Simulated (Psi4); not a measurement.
# BCl2F (dichlorofluoroborane): wB97X-D/def2-TZVP (sweep point 3)

Aim: the vertical singlet–triplet gap of BCl2F (dichlorofluoroborane) at wB97X-D/def2-TZVP (sweep point 3), from 2 runs. 

The calculation is run with Psi4 1.11.

## Step 1: Starting point

The species is BCl2F (4 atoms), meant as a singlet with charge 0. As SMILES, `FB(Cl)Cl`. The coordinates come from a PBE0-D4/def2-TZVP relaxation.

Bond lengths: F1–B2 1.310 Å, B2–Cl3 1.739 Å, B2–Cl4 1.739 Å. Angles: F1–B2–Cl3 119.3°, F1–B2–Cl4 119.3°, Cl3–B2–Cl4 121.5°.

## Step 2: The energy at wB97X-D/def2-TZVP (sweep point 3)

bcl2f.inp

```
memory 1600 mb

molecule geom {
  0 1
  F      0.21612798    -2.20213565    -1.47623515
  B      0.01494773    -0.15233082    -0.10212080
  Cl    -2.92820622     0.70634183     1.07982730
  Cl     2.69713051     1.64810574     0.49852865
  units au
  symmetry c1
}

set {
  basis def2-TZVP
  puream true
  scf_type pk
  dft_radial_points 99
  dft_spherical_points 590
}

energy_value, wavefunction = energy("wb97x-d", return_wfn=True)
print_variables()
```

The run is started by

```bash
$ psi4 -n 1 bcl2f.inp bcl2f.out
```

bcl2f.out:

```text
[...]
  Running in c1 symmetry.
[...]
  Nuclear repulsion =  181.669072837694472
[...]
  Multiplicity = 1
[...]
  Nalpha       = 24
  Nbeta        = 24
[...]
    Number of basis functions: 136
[...]
   @RKS iter   1: -1045.21700910067307   -3.03620e-01   3.64954e-03 ADIIS/DIIS
[...]
   @RKS iter   8: -1045.27693811675954   -2.80804e-08   3.83462e-07 DIIS
[...]
    Orbital Energies [Eh]
    ---------------------
    Doubly Occupied:
       1A   -101.717122     2A   -101.717120     3A    -24.851158
       4A     -9.604858     5A     -9.604855     6A     -7.349027
       7A     -7.349027     8A     -7.344276     9A     -7.344275
      10A     -7.342700    11A     -7.342695    12A     -7.012048
      13A     -1.358212    14A     -0.980197    15A     -0.949336
      16A     -0.682214    17A     -0.605376    18A     -0.592060
      19A     -0.586340    20A     -0.491025    21A     -0.466652
      22A     -0.452144    23A     -0.432631    24A     -0.415786
[...]
  @RKS Final Energy: -1045.27693811675954
   => Energetics <=
    Nuclear Repulsion Energy =            181.6690728376944719
    One-Electron Energy =               -1805.2014470574958978
    Two-Electron Energy =                 629.9007096416619333
    DFT Exchange-Correlation Energy =     -51.6448992249308390
    Empirical Dispersion Energy =          -0.0003743136891261
    VV10 Nonlocal Energy =                  0.0000000000000000
    Total Energy =                      -1045.2769381167595384
[...]
 Multipole Moments:
 ------------------------------------------------------------------------------------
     Multipole            Electronic (a.u.)      Nuclear  (a.u.)        Total (a.u.)
 ------------------------------------------------------------------------------------
 L = 1.  Multiply by 2.5417464519 to convert [e a0] to [Debye]
 Dipole X            :          0.0703975           -0.0786930           -0.0082954
 Dipole Y            :         -0.7173045            0.8018151            0.0845106
 Dipole Z            :         -0.4808640            0.5375133            0.0566494
 Magnitude           :                                                    0.1020784
[...]
```

It took 33 s on 1 thread of Intel Xeon at 2.70GHz, shared host; peak memory 1.1 GiB.

## Step 3: The triplet, same level

job.dat

```
memory 1600 MB

molecule molecule1 {
  0 3
  F      0.21612798    -2.20213565    -1.47623515
  B      0.01494773    -0.15233082    -0.10212080
  Cl    -2.92820622     0.70634183     1.07982730
  Cl     2.69713051     1.64810574     0.49852865
  units au
  symmetry c1
}

set {
  reference uks
  puream true
  scf_type pk
  dft_radial_points 99
  dft_spherical_points 590
  maxiter 100
}

energy('wb97x-d/def2-TZVP')
```

The run is started by

```bash
$ psi4 -i job.dat -o job.out -n 1
```

job.out:

```text
[...]
  Running in c1 symmetry.
[...]
  Nuclear repulsion =  181.669072837694472
[...]
  Multiplicity = 3
[...]
  Nalpha       = 25
  Nbeta        = 23
[...]
    Number of basis functions: 136
[...]
   @UKS iter   1: -1044.94360771578022   -3.02183e-02   3.78115e-03 ADIIS/DIIS
[...]
   @UKS iter   9: -1045.02711249334902   -2.86332e-07   5.68185e-07 DIIS
[...]
   @S^2 Observed:                2.009411697E+00
[...]
    Orbital Energies [Eh]
    ---------------------
    Alpha Occupied:
       1A   -101.767124     2A   -101.767122     3A    -24.795274
       4A     -9.650714     5A     -9.650712     6A     -7.399539
       7A     -7.399533     8A     -7.391321     9A     -7.391320
      10A     -7.387096    11A     -7.387093    12A     -6.906318
      13A     -1.306569    14A     -1.010521    15A     -0.984105
      16A     -0.651164    17A     -0.591631    18A     -0.585949
      19A     -0.558226    20A     -0.496375    21A     -0.487890
      22A     -0.484199    23A     -0.468262    24A     -0.464297
      25A     -0.173550
    Alpha Virtual:
[...]
  @UKS Final Energy: -1045.02711249334902
   => Energetics <=
    Nuclear Repulsion Energy =            181.6690728376944719
    One-Electron Energy =               -1804.5827512180765098
    Two-Electron Energy =                 629.5123801004489223
    DFT Exchange-Correlation Energy =     -51.6254398997266648
    Empirical Dispersion Energy =          -0.0003743136891261
    VV10 Nonlocal Energy =                  0.0000000000000000
    Total Energy =                      -1045.0271124933490228
[...]
 Multipole Moments:
 ------------------------------------------------------------------------------------
     Multipole            Electronic (a.u.)      Nuclear  (a.u.)        Total (a.u.)
 ------------------------------------------------------------------------------------
 L = 1.  Multiply by 2.5417464519 to convert [e a0] to [Debye]
 Dipole X            :          0.0251647           -0.0786930           -0.0535283
 Dipole Y            :         -0.2563631            0.8018151            0.5454521
 Dipole Z            :         -0.1718516            0.5375133            0.3656617
 Magnitude           :                                                    0.6588564
[...]
```

Run time: 41 s. Hardware: 1 thread of Intel Xeon at 2.70GHz, shared host; peak memory 1.1 GiB.

## Step 4: Summary of results

At wB97X-D/def2-TZVP (sweep point 3):

| quantity | value |
| --- | --- |
| singlet: total energy | -1045.27694 Eh |
| singlet: dipole moment | 0.26 D |
| singlet: HOMO energy | -11.31 eV |
| singlet: LUMO energy | 0.89 eV |
| singlet: HOMO–LUMO gap | 12.20 eV |
| singlet: dispersion energy | -0.98 kJ/mol |
| triplet: total energy | -1045.02711 Eh |
| triplet: dipole moment | 1.67 D |
| triplet: HOMO energy (highest over α and β) | -4.72 eV |
| triplet: dispersion energy | -0.98 kJ/mol |
| triplet: ⟨S²⟩ | 2.009 |
| vertical energy of the triplet above the singlet | 6.798 eV |

**Reading.** At this shape the triplet lies 6.80 eV (656 kJ/mol) above the singlet.
